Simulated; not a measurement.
# InAg2B2: a trial structure relaxed, part 2 of 4

Aim: relax a trial structure of InAg2B2 and see where it ends.

DFT PBE, scalar-relativistic, plane waves, PAW. The steps go on from the part before.

### 3 A loose first relaxation

input.yaml reads:

```yaml
crystal:
  lattice:
    - [-1.73671002, 1.73671002, 6.09217424]
    - [1.73671002, -1.73671002, 6.09217424]
    - [1.73671002, 1.73671002, -6.09217424]
  atoms:
    - { symbol: In, position: [0.0, 0.0, 0.0] }
    - { symbol: Ag, position: [0.35370001, 0.35370001, 0.0] }
    - { symbol: Ag, position: [0.64629999, 0.64629999, 0.0] }
    - { symbol: B, position: [0.75, 0.25, 0.5] }
    - { symbol: B, position: [0.25, 0.75, 0.5] }
basis:
  ecutwfc: 420
kpoints:
  mp_grid: { grid: [8, 8, 8] }
hamiltonian:
  xc: pbe
scf:
  occupations: { method: gaussian, width: 0.1 }
  lower_state_search: "off"
output:
  forces: true
  stress: true
  eigenvalues: true
relax:
  adjacent_minimum: "off"
  f_tol: 0.04
  max_steps: 70
  cell: { stress_tol: 0.4 }
```

Started as:

```bash
dft run input.yaml --threads 1 --pin off --max-ram 2560MiB --backend cpu --events-out ev --progress --plain --runs-dir out
```

What it wrote:

```text
Warning: RAYON_NUM_THREADS=1 ignored (pool sized by the plan → 1); use --threads N
basis.fft_grid_basis auto: the FFT boxes are laid along the combinations [[1, 0, 1], [0, 1, 1], [0, 0, 1]] of the cell's own vectors, 3.473, 3.473 and 6.569 Å long. The dense box has 24×24×45 points. Along the cell's own vectors, as sized, it would have 45×45×45, 3.52 times as many. Of the 16 symmetry operations that the crystal satisfies within crystal.symmetry.tolerance (time reversal apart; of a slab, those that keep its plane) the dense box along the cell's own vectors carries 16, and the one as laid loses 12 of those. basis.fft_grid_basis: typed keeps the cell's own vectors: state it where this run's energies or levels are differenced outside the engine with another run's, or held beside a run that keeps those vectors.
Engine: dft, x86_64-unknown-linux-gnu
Pseudopotentials: kind: paw
Pseudopotential: In, paw, valence charge 13, recommended cutoff 420 eV (normal), In.paw
Pseudopotential: Ag, paw, valence charge 19, recommended cutoff 420 eV (normal), Ag.paw
Pseudopotential: B, paw, valence charge 3, recommended cutoff 420 eV (normal), B.paw
Functional definition: PBE
  parameter kappa = 0.804
  parameter beta = 0.06672455060314922
  exchange = pbe_x(kappa = kappa, mu = beta*pi^2/3)
  correlation = pbe_c(beta = beta)
Crystal: 5 atoms, lattice volume = 73.500 Å³
Basis set: ecut = 420 eV, 1405 PW (Γ), FFT grids on a1+a3, a2+a3, a3, exchange–correlation on 48×48×90 points (8 copies of the dense FFT grid, shifted against one another)
Bands: 35, of which v1, the nominal top of the filled ones, is band 29 counted from 1 (28 counted from 0)
Symmetry: 16 space group operations
Space group: I4/mmm (ITA 139), of the structure as read, at distance tolerance 4.2e-5 Å
k-points: 59 of 512
Non-local potential: In, projectors of the file, l = 0: 2, l = 1: 2, l = 2: 2, l = 3: 2
Non-local potential: Ag, projectors of the file, l = 0: 3, l = 1: 2, l = 2: 2, l = 3: 1
Non-local potential: B, projectors of the file, l = 0: 2, l = 1: 2, l = 2: 1
PAW form: soft (Blöchl's): semilocal exchange-correlation on the pseudo side does not see the compensation charge
PAW one-centre angular grid: In, 590 points (default); XC on 64 Gauss nodes
PAW one-centre angular grid: Ag, 590 points (default); XC on 64 Gauss nodes
PAW one-centre angular grid: B, 110 points (default); XC on 64 Gauss nodes
Initial density: superposition of atomic densities (neutral atoms: chi_scale 0, normalization atom), corrected by the library's trained network
Initial wavefunctions: pseudopotential atomic-orbital guess
Functional: x = pbe(κ = 0.804, μ = 0.2195149727645171), c = pbe(β = 0.06672455060314922)
SCF iter   1: F=—  HF=-21085.549977 eV  |F-HF|=—  |Δ(HF+E_count)|=         —  Δρ=4.28e-3  dr2=9.70e-3  ethr=1.77e-3  ⟨swp⟩=6.0  Hψ=7496  notcnv=0  defer=2
preconditioner: auto → Kerker (q_TF=auto, 2.615 Å⁻¹)  [metal: Δε(μ)=0.057 eV  Ē_g=11.319 eV  σ=0.100 eV  W_gap=0.31  n_scr=24 (ndim 8)  ℏωp=27.7 eV  f_vac=0.000  D(μ)=1.55/eV (n_scr^D=10)]
SCF iter   2: F=—  HF=-21085.550440 eV  |F-HF|=—  |Δ(HF+E_count)|=   4.63e-4  Δρ=2.39e-3  dr2=2.82e-3  ethr=1.70e-5  ⟨swp⟩=2.4  Hψ=3304  notcnv=0  defer=3
SCF iter   3: F=—  HF=-21085.550287 eV  |F-HF|=—  |Δ(HF+E_count)|=   1.52e-4  Δρ=5.67e-4  dr2=3.26e-4  ethr=4.95e-6  ⟨swp⟩=2.1  Hψ=2306  notcnv=0  defer=3
SCF iter   4: F=—  HF=-21085.550228 eV  |F-HF|=—  |Δ(HF+E_count)|=   5.94e-5  Δρ=2.34e-4  dr2=5.41e-5  ethr=5.72e-7  ⟨swp⟩=2.0  Hψ=2716  notcnv=0  defer=3
SCF iter   5: F=—  HF=-21085.550197 eV  |F-HF|=—  |Δ(HF+E_count)|=   3.11e-5  Δρ=7.91e-5  dr2=8.68e-6  ethr=9.50e-8  ⟨swp⟩=2.3  Hψ=3107  notcnv=0  defer=3
SCF iter   6: F=—  HF=-21085.550196 eV  |F-HF|=—  |Δ(HF+E_count)|=   7.03e-7  Δρ=2.87e-5  dr2=1.04e-6  ethr=1.52e-8  ⟨swp⟩=2.2  Hψ=3131  notcnv=0  defer=3
SCF iter   7: F=-21085.550196 eV  HF=-21085.550196 eV  |F-HF|=2.49e-8  |Δ(HF+E_count)|=   1.10e-8  Δρ=6.71e-6  dr2=3.96e-8  ethr=1.75e-10  ⟨swp⟩=6.2  Hψ=9261  notcnv=0
SCF 1 converged in 7 iterations: F = -21085.550196 eV  dr2 = 3.96e-8
relax step   1: F+E_penalty+E_count = -21085.55019618 eV  Δ(F+E_penalty+E_count) = +0.000e0 eV  max|allowed force component| = 2.024e0 eV/Å  Δτ_max = 0.0000 Å  P = +10.512 GPa  Ω = 73.500 Å³  (7 SCF iters, dr2 threshold 1.00e-7 eV, accepted)
Crystal: 5 atoms, lattice volume = 77.185 Å³
Basis set: ecut = 420 eV, 1493 PW (Γ), FFT grids on a1+a3, a2+a3, a3, exchange–correlation on 48×48×90 points (8 copies of the dense FFT grid, shifted against one another)
Initial density: handed on by an earlier stage of this run
Initial wavefunctions: those handed on with the density
iter 1 solved again at ethr=4.92e-4 eV; its pass at ethr=3.10e-3 eV (dr2=2.80e-1 eV) is discarded
SCF iter   1: F=—  HF=-21086.003069 eV  |F-HF|=—  |Δ(HF+E_count)|=         —  Δρ=1.51e-2  dr2=2.83e-1  ethr=4.92e-4  ⟨swp⟩=1.0  Hψ=9967  notcnv=0
preconditioner: auto → Kerker (q_TF=auto, 2.594 Å⁻¹)  [metal: Δε(μ)=0.023 eV  Ē_g=11.128 eV  σ=0.100 eV  W_gap=0.13  n_scr=24 (ndim 8)  ℏωp=27.1 eV  f_vac=0.000  D(μ)=1.48/eV (n_scr^D=2)]
SCF iter   2: F=—  HF=-21085.945432 eV  |F-HF|=—  |Δ(HF+E_count)|=   5.76e-2  Δρ=5.30e-3  dr2=3.27e-2  ethr=4.92e-4  ⟨swp⟩=2.1  Hψ=3074  notcnv=0  defer=1
SCF iter   3: F=—  HF=-21085.939328 eV  |F-HF|=—  |Δ(HF+E_count)|=   6.10e-3  Δρ=2.13e-3  dr2=4.55e-3  ethr=5.73e-5  ⟨swp⟩=1.1  Hψ=2420  notcnv=0  defer=1
SCF iter   4: F=—  HF=-21085.938632 eV  |F-HF|=—  |Δ(HF+E_count)|=   6.96e-4  Δρ=3.91e-4  dr2=8.62e-5  ethr=7.97e-6  ⟨swp⟩=2.0  Hψ=2893  notcnv=0  defer=1
SCF iter   5: F=—  HF=-21085.938614 eV  |F-HF|=—  |Δ(HF+E_count)|=   1.82e-5  Δρ=7.53e-5  dr2=6.55e-6  ethr=1.51e-7  ⟨swp⟩=2.8  Hψ=3705  notcnv=0  defer=1
SCF iter   6: F=—  HF=-21085.938614 eV  |F-HF|=—  |Δ(HF+E_count)|=   5.76e-8  Δρ=2.14e-5  dr2=6.78e-7  ethr=8.77e-10  ⟨swp⟩=7.4  Hψ=8650  notcnv=0
SCF iter   7: F=-21085.938614 eV  HF=-21085.938614 eV  |F-HF|=1.95e-8  |Δ(HF+E_count)|=   4.86e-8  Δρ=7.49e-6  dr2=5.88e-8  ethr=8.77e-10  ⟨swp⟩=4.3  Hψ=6784  notcnv=0
SCF 2 converged in 7 iterations: F = -21085.938614 eV  dr2 = 5.88e-8
relax step   2: F+E_penalty+E_count = -21085.93861358 eV  Δ(F+E_penalty+E_count) = -3.884e-1 eV  max|allowed force component| = 9.493e-1 eV/Å  Δτ_max = 0.0480 Å  P = +2.043 GPa  Ω = 77.185 Å³  energy of the carried Pulay correction = -2.530e-3 eV  (7 SCF iters, dr2 threshold 5.00e-7 eV, accepted)
Crystal: 5 atoms, lattice volume = 76.610 Å³
Basis set: ecut = 420 eV, 1475 PW (Γ), FFT grids on a1+a3, a2+a3, a3, exchange–correlation on 48×48×90 points (8 copies of the dense FFT grid, shifted against one another)
iter 1 solved again at ethr=1.55e-4 eV; its pass at ethr=3.10e-3 eV (dr2=8.83e-2 eV) is discarded
SCF iter   1: F=—  HF=-21086.220754 eV  |F-HF|=—  |Δ(HF+E_count)|=         —  Δρ=1.08e-2  dr2=8.88e-2  ethr=1.55e-4  ⟨swp⟩=1.0  Hψ=10034  notcnv=0
preconditioner: auto → Kerker (q_TF=auto, 2.597 Å⁻¹)  [metal: Δε(μ)=0.027 eV  Ē_g=11.060 eV  σ=0.100 eV  W_gap=0.15  n_scr=20 (ndim 8)  ℏωp=27.2 eV  f_vac=0.000  D(μ)=2.04/eV (n_scr^D=12)]
SCF iter   2: F=—  HF=-21086.203702 eV  |F-HF|=—  |Δ(HF+E_count)|=   1.71e-2  Δρ=4.98e-3  dr2=1.59e-2  ethr=1.55e-4  ⟨swp⟩=2.5  Hψ=2956  notcnv=0
SCF iter   3: F=—  HF=-21086.201107 eV  |F-HF|=—  |Δ(HF+E_count)|=   2.60e-3  Δρ=1.73e-3  dr2=2.19e-3  ethr=2.78e-5  ⟨swp⟩=2.5  Hψ=3108  notcnv=0
SCF iter   4: F=—  HF=-21086.200969 eV  |F-HF|=—  |Δ(HF+E_count)|=   1.38e-4  Δρ=3.73e-4  dr2=1.51e-4  ethr=3.85e-6  ⟨swp⟩=2.0  Hψ=2944  notcnv=0
SCF iter   5: F=—  HF=-21086.200933 eV  |F-HF|=—  |Δ(HF+E_count)|=   3.56e-5  Δρ=9.83e-5  dr2=1.07e-5  ethr=2.66e-7  ⟨swp⟩=2.8  Hψ=3086  notcnv=0
SCF iter   6: F=—  HF=-21086.200932 eV  |F-HF|=—  |Δ(HF+E_count)|=   7.77e-7  Δρ=2.41e-5  dr2=1.04e-6  ethr=1.87e-8  ⟨swp⟩=2.4  Hψ=3282  notcnv=0
SCF iter   7: F=-21086.200932 eV  HF=-21086.200932 eV  |F-HF|=2.17e-8  |Δ(HF+E_count)|=   1.39e-7  Δρ=7.05e-6  dr2=5.87e-8  ethr=8.77e-10  ⟨swp⟩=5.2  Hψ=7663  notcnv=0
SCF 3 converged in 7 iterations: F = -21086.200932 eV  dr2 = 5.87e-8
relax step   3: F+E_penalty+E_count = -21086.20093209 eV  Δ(F+E_penalty+E_count) = -2.623e-1 eV  max|allowed force component| = 1.254e-1 eV/Å  Δτ_max = 0.0876 Å  P = -1.086 GPa  Ω = 76.610 Å³  energy of the carried Pulay correction = -2.143e-3 eV  (7 SCF iters, dr2 threshold 5.00e-7 eV, accepted)
[... from here on, the SCF cycles and remarks between the steps are left out ...]
relax step   4: F+E_penalty+E_count = -21086.43750885 eV  Δ(F+E_penalty+E_count) = -2.366e-1 eV  max|allowed force component| = 1.767e-1 eV/Å  Δτ_max = 0.0401 Å  P = -1.692 GPa  Ω = 74.897 Å³  energy of the carried Pulay correction = -9.740e-4 eV  (7 SCF iters, dr2 threshold 5.00e-7 eV, accepted)
relax step   5: F+E_penalty+E_count = -21086.67820189 eV  Δ(F+E_penalty+E_count) = -2.407e-1 eV  max|allowed force component| = 3.008e-1 eV/Å  Δτ_max = 0.0195 Å  P = -1.875 GPa  Ω = 73.000 Å³  energy of the carried Pulay correction = +3.533e-4 eV  (7 SCF iters, dr2 threshold 5.00e-7 eV, accepted)
relax step   6: F+E_penalty+E_count = -21086.86138017 eV  Δ(F+E_penalty+E_count) = -1.832e-1 eV  max|allowed force component| = 1.105e-1 eV/Å  Δτ_max = 0.0104 Å  P = -0.280 GPa  Ω = 70.480 Å³  energy of the carried Pulay correction = +2.170e-3 eV  (7 SCF iters, dr2 threshold 5.00e-7 eV, accepted)
relax step   7: F+E_penalty+E_count = -21086.88455520 eV  Δ(F+E_penalty+E_count) = -2.318e-2 eV  max|allowed force component| = 4.819e-3 eV/Å  Δτ_max = 0.0077 Å  P = +0.355 GPa  Ω = 69.225 Å³  energy of the carried Pulay correction = +3.099e-3 eV  (6 SCF iters, dr2 threshold 5.00e-7 eV, accepted)
relax step   8: F+E_penalty+E_count = -21086.88623922 eV  Δ(F+E_penalty+E_count) = -1.684e-3 eV  max|allowed force component| = 3.667e-2 eV/Å  Δτ_max = 0.0050 Å  P = -0.133 GPa  Ω = 69.807 Å³  energy of the carried Pulay correction = +2.665e-3 eV  (5 SCF iters, dr2 threshold 5.00e-7 eV, accepted)
relax step   9: F+E_penalty+E_count = -21087.04689126 eV  Δ(F+E_penalty+E_count) = -1.607e-1 eV  max|allowed force component| = 1.979e-3 eV/Å  Δτ_max = 0.0000 Å  P = +2.803 GPa  Ω = 69.807 Å³  stress off target by 8.71e0 GPa  SCF on the basis re-selected at this cell (its energy is not comparable with the rows above)  (7 SCF iters)
relax step  10: F+E_penalty+E_count = -21087.16104525 eV  Δ(F+E_penalty+E_count) = -1.142e-1 eV  max|allowed force component| = 3.163e-2 eV/Å  Δτ_max = 0.0064 Å  P = +1.123 GPa  Ω = 70.773 Å³  energy of the carried Pulay correction = -6.283e-4 eV  (7 SCF iters, dr2 threshold 5.00e-7 eV, accepted)
relax step  11: F+E_penalty+E_count = -21087.21303373 eV  Δ(F+E_penalty+E_count) = -5.199e-2 eV  max|allowed force component| = 6.020e-2 eV/Å  Δτ_max = 0.0151 Å  P = +1.450 GPa  Ω = 70.922 Å³  energy of the carried Pulay correction = -7.003e-4 eV  (7 SCF iters, dr2 threshold 5.00e-7 eV, accepted)
relax step  12: F+E_penalty+E_count = -21087.21253722 eV  Δ(F+E_penalty+E_count) = +4.965e-4 eV  max|allowed force component| = 5.944e-2 eV/Å  Δτ_max = 0.0011 Å  P = -1.350 GPa  Ω = 72.894 Å³  energy of the carried Pulay correction = -1.991e-3 eV  (6 SCF iters, dr2 threshold 5.00e-7 eV, accepted)
relax step  13: F+E_penalty+E_count = -21087.21918270 eV  Δ(F+E_penalty+E_count) = -6.645e-3 eV  max|allowed force component| = 1.669e-3 eV/Å  Δτ_max = 0.0001 Å  P = +0.003 GPa  Ω = 71.920 Å³  energy of the carried Pulay correction = -1.358e-3 eV  (6 SCF iters, dr2 threshold 5.00e-7 eV, accepted)
Basis set: ecut = 420 eV, 1401 PW (Γ), FFT grids on a1+a3, a2+a3, a3, exchange–correlation on 40×40×120 points (8 copies of the dense FFT grid, shifted against one another)
iter 1 solved again at ethr=2.41e-8 eV; its pass at ethr=3.10e-3 eV (dr2=1.37e-5 eV) is discarded
SCF iter   1: F=—  HF=-21087.221999 eV  |F-HF|=—  |Δ(HF+E_count)|=         —  Δρ=3.29e-4  dr2=5.34e-6  ethr=2.41e-8  ⟨swp⟩=3.6  Hψ=12865  notcnv=0
preconditioner: auto → Resta (q_TF=auto, 2.625 Å⁻¹)  ε∞=7.0  [insulator: Δε(μ)=0.104 eV  Ē_g=11.443 eV  σ=0.100 eV  W_gap=0.53  n_scr=22 (ndim 8)  ℏωp=28.0 eV  f_vac=0.000  D(μ)=1.78/eV (n_scr^D=4)  ε∞_Penn≈7.0]
SCF iter   2: F=—  HF=-21087.222120 eV  |F-HF|=—  |Δ(HF+E_count)|=   1.20e-4  Δρ=1.69e-4  dr2=1.42e-6  ethr=9.38e-9  ⟨swp⟩=2.4  Hψ=2779  notcnv=0
SCF iter   3: F=—  HF=-21087.222161 eV  |F-HF|=—  |Δ(HF+E_count)|=   4.13e-5  Δρ=1.62e-5  dr2=2.95e-7  ethr=2.49e-9  ⟨swp⟩=2.0  Hψ=2982  notcnv=0
SCF iter   4: F=—  HF=-21087.222161 eV  |F-HF|=—  |Δ(HF+E_count)|=   2.19e-7  Δρ=4.00e-6  dr2=3.92e-9  ethr=5.17e-10  ⟨swp⟩=1.3  Hψ=2083  notcnv=0
SCF iter   5: F=-21087.222161 eV  HF=-21087.222161 eV  |F-HF|=1.00e-9  |Δ(HF+E_count)|=   5.33e-9  Δρ=1.43e-6  dr2=1.37e-9  ethr=5.61e-12  ⟨swp⟩=4.4  Hψ=6937  notcnv=0
SCF 14 converged in 5 iterations: F = -21087.222161 eV  dr2 = 1.37e-9
relax step  14: F+E_penalty+E_count = -21087.22216112 eV  Δ(F+E_penalty+E_count) = -2.978e-3 eV  max|allowed force component| = 1.866e-3 eV/Å  Δτ_max = 0.0000 Å  P = +0.042 GPa  Ω = 71.920 Å³  stress off target by 4.24e-2 GPa  SCF on the basis re-selected at this cell (its energy is not comparable with the rows above)  (5 SCF iters)
basis re-selected at this cell: Δ(F+E_penalty+E_count) = -2.978e-3 eV, ΔP = +0.039 GPa vs the last step (what re-selecting the basis moved, of the pressure what is left beyond the Pulay correction that the steps carried, after the strain that the cell walked since its last selection, with what the two solves' SCF thresholds leave and, on support functions, any second-order correction that the steps lacked; it is no measure of the basis error at this ecutwfc). The dense FFT grid was sized anew with the basis: this SCF ran on 20×20×60 points, the steps before it on 24×24×54, so part of this shift can come from that change (see relax.cell in the input reference). This SCF's stress stands 4.24e-2 GPa from its target on what of the cell is left free (relax.cell.stress_tol is 4.00e-1 GPa) and its largest allowed force component is 1.87e-3 eV/Å (relax.f_tol is 4.00e-2 eV/Å): within both
SCF converged after 5 iterations
Free energy (F): -21087.222161 eV
Harris-Foulkes:  -21087.222161 eV  (|F-HF|=1.00e-9)
Internal energy: -21087.213239 eV  (E = F + TS)
E sigma→0 (E₀):  -21087.217700 eV
Entropy (-TS):   -0.008922 eV (-1.784 meV/atom)
Fermi energy:    14.441147 eV
--- Per-component energies (eV) ---
  E_band       = -531.188248
  E_kinetic    = 1382.390254
  E_local      = -6329.870992  (includes V_loc(G=0)·N_el)
  E_nonlocal   = 549.737769
  E_hartree    = 2818.164040
  E_xc         = -647.409899
  E_vxc        = -643.161773  (∫ρ·V_xc dr)
  E_paw        = -12112.932594  (= ΣΔE_a)
  E_vpaw       = -1126.615499  (= ΣTr[D̂ρ^β])
  E_aug_tail   = 0.000647  (compensation charges beyond the density's cutoff)
  E_ewald      = -6747.292463
  E_smearing   = -0.008922  (= −TS)
  E_closure    = -0.000000  (closes the sum)
  Σ components = -21087.222161   (vs F -21087.222161, Δ=0.00e0)
--- Forces (eV/Å), atoms counted from 1 ---
  atom   1  In    -0.00000000     0.00000000     0.00000000
  atom   2  Ag     0.00000000     0.00000000    -0.00186559
  atom   3  Ag     0.00000000     0.00000000     0.00186559
  atom   4  B      0.00000000    -0.00000000     0.00000000
  atom   5  B     -0.00000000    -0.00000000     0.00000000
  max |Σ_I F_I| component: 1.30e-18 eV/Å
--- Stress (GPa, compression-positive) ---
        0.042382      -0.000000       0.000000
       -0.000000       0.042382       0.000000
        0.000000       0.000000       0.041097
  P = ⅓ Tr σ = 0.0420 GPa (0.420 kbar)
--- Band table (eV; the first three rows and the last of 59) ---
  k-point 0: bands = ["-78.3542", "-78.3542", "-41.8712", "-41.8707", "-41.7623", "-41.7623", "-41.7622", "-41.7622", "-1.0693", "-0.6726", "-0.2051", "-0.2051", "-0.0811", "2.1012", "5.0068", "7.0519", "8.0431", "8.0516", "8.3466", "8.7091", "9.3685", "9.3685", "9.6555", "9.6555", "10.2862", "10.2878", "11.5212", "14.3817", "14.3817", "15.6921", "19.2986", "20.6776", "22.7615", "22.7615", "23.0980"]
  k-point 1: bands = ["-78.3528", "-78.3527", "-41.8691", "-41.8687", "-41.7728", "-41.7727", "-41.7725", "-41.7724", "-0.9113", "-0.5793", "-0.2705", "-0.2554", "-0.1715", "2.5348", "5.4831", "7.6541", "8.2480", "8.3065", "8.6161", "8.7502", "8.9429", "9.1549", "9.4629", "9.7352", "10.0569", "10.0610", "12.3779", "13.6897", "13.8435", "15.9239", "19.5414", "20.5995", "20.7027", "20.7487", "22.9773"]
  k-point 2: bands = ["-78.3493", "-78.3493", "-41.8642", "-41.8639", "-41.7977", "-41.7976", "-41.7970", "-41.7970", "-0.4948", "-0.4436", "-0.4040", "-0.3762", "-0.3602", "3.7808", "6.8360", "8.1995", "8.3017", "8.7252", "8.8914", "9.0065", "9.0528", "9.1454", "9.2221", "9.6782", "10.0755", "10.1236", "11.9412", "13.0334", "15.2081", "16.7056", "16.8684", "18.2993", "18.8266", "18.9695", "22.1957"]
  k-point 58: bands = ["-78.3542", "-78.3542", "-41.8711", "-41.8708", "-41.7623", "-41.7623", "-41.7622", "-41.7622", "-1.0693", "-0.6725", "-0.2051", "-0.2051", "-0.0811", "2.1429", "4.6754", "8.0305", "8.0428", "8.0518", "8.0811", "9.0070", "9.3271", "9.3271", "9.7055", "9.7055", "10.1092", "10.2840", "10.2899", "14.3567", "14.3567", "18.1274", "19.2988", "19.5649", "20.6788", "23.0563", "23.0563"]
--- Relaxed structure (12 steps of the walk, 12 accepted, 2 SCFs on fresh bases) ---
  F+E_penalty+E_count = -21087.22216112 eV   max|allowed force component| = 1.866e-3 eV/Å   (the final SCF, on the basis selected at the relaxed cell)
  cell:  # Å, volume = 71.9205 Å³
    - [-1.458064266599117, 1.458064266599117, 8.457443388803238]
    - [1.458064266599117, -1.458064266599117, 8.457443388803238]
    - [1.458064266599117, 1.458064266599117, -8.457443388803238]
  atoms:
    - { symbol: In, position: [-6.549162643034737e-19, -6.54916264303474e-19, -4.437545102139186e-34] }
    - { symbol: Ag, position: [0.3659706168246658, 0.3659706168246658, -3.388274957544563e-33] }
    - { symbol: Ag, position: [0.6340293831753342, 0.6340293831753342, -1.87607240217923e-33] }
    - { symbol: B, position: [0.7499999999999999, 0.25000000000000006, 0.49999999999999994] }
    - { symbol: B, position: [0.25000000000000006, 0.7499999999999999, 0.49999999999999994] }
```

Run time: 2.5 min. Hardware: 1 thread of Intel Xeon at 2.70GHz, shared host; peak memory 0.46 GiB.

Relaxation path:

```csv
step,E - E(step 1) (eV/cell),largest force component (eV/Å),pressure (GPa),volume (Å³)
1,0.0000,2.0238,10.51,73.50
2,-0.3884,0.9493,2.04,77.19
3,-0.6507,0.1254,-1.09,76.61
4,-0.8873,0.1767,-1.69,74.90
5,-1.1280,0.3008,-1.88,73.00
6,-1.3112,0.1105,-0.28,70.48
7,-1.3344,0.0048,0.36,69.22
8,-1.3360,0.0367,-0.13,69.81
9,-1.4967,0.0020,2.80,69.81
10,-1.6108,0.0316,1.12,70.77
11,-1.6628,0.0602,1.45,70.92
12,-1.6623,0.0594,-1.35,72.89
13,-1.6690,0.0017,0.00,71.92
14,-1.6720,0.0019,0.04,71.92
```

Step 1 is the start. Steps 9, 14 each repeat the geometry before them on a plane-wave basis chosen anew, so the energy can jump there without any move.

Lengths and angles in the start's conventional setting:

|  | before | after | change |
| --- | --- | --- | --- |
| a (Å) | 3.473 | 2.916 | -16.0 % |
| b (Å) | 3.473 | 2.916 | -16.0 % |
| c (Å) | 12.184 | 16.915 | +38.8 % |
| volume (Å³/atom) | 14.70 | 14.38 | -2.1 % |
| shortest distance (Å) | 2.148 | 2.062 | -4.0 % |
| space group (0.01 Å) | I4/mmm | I4/mmm | same |

Forces and stress were held to the start's 16 operations: a distortion of lower symmetry was not tested.

(Continued in part 3 of 4.)
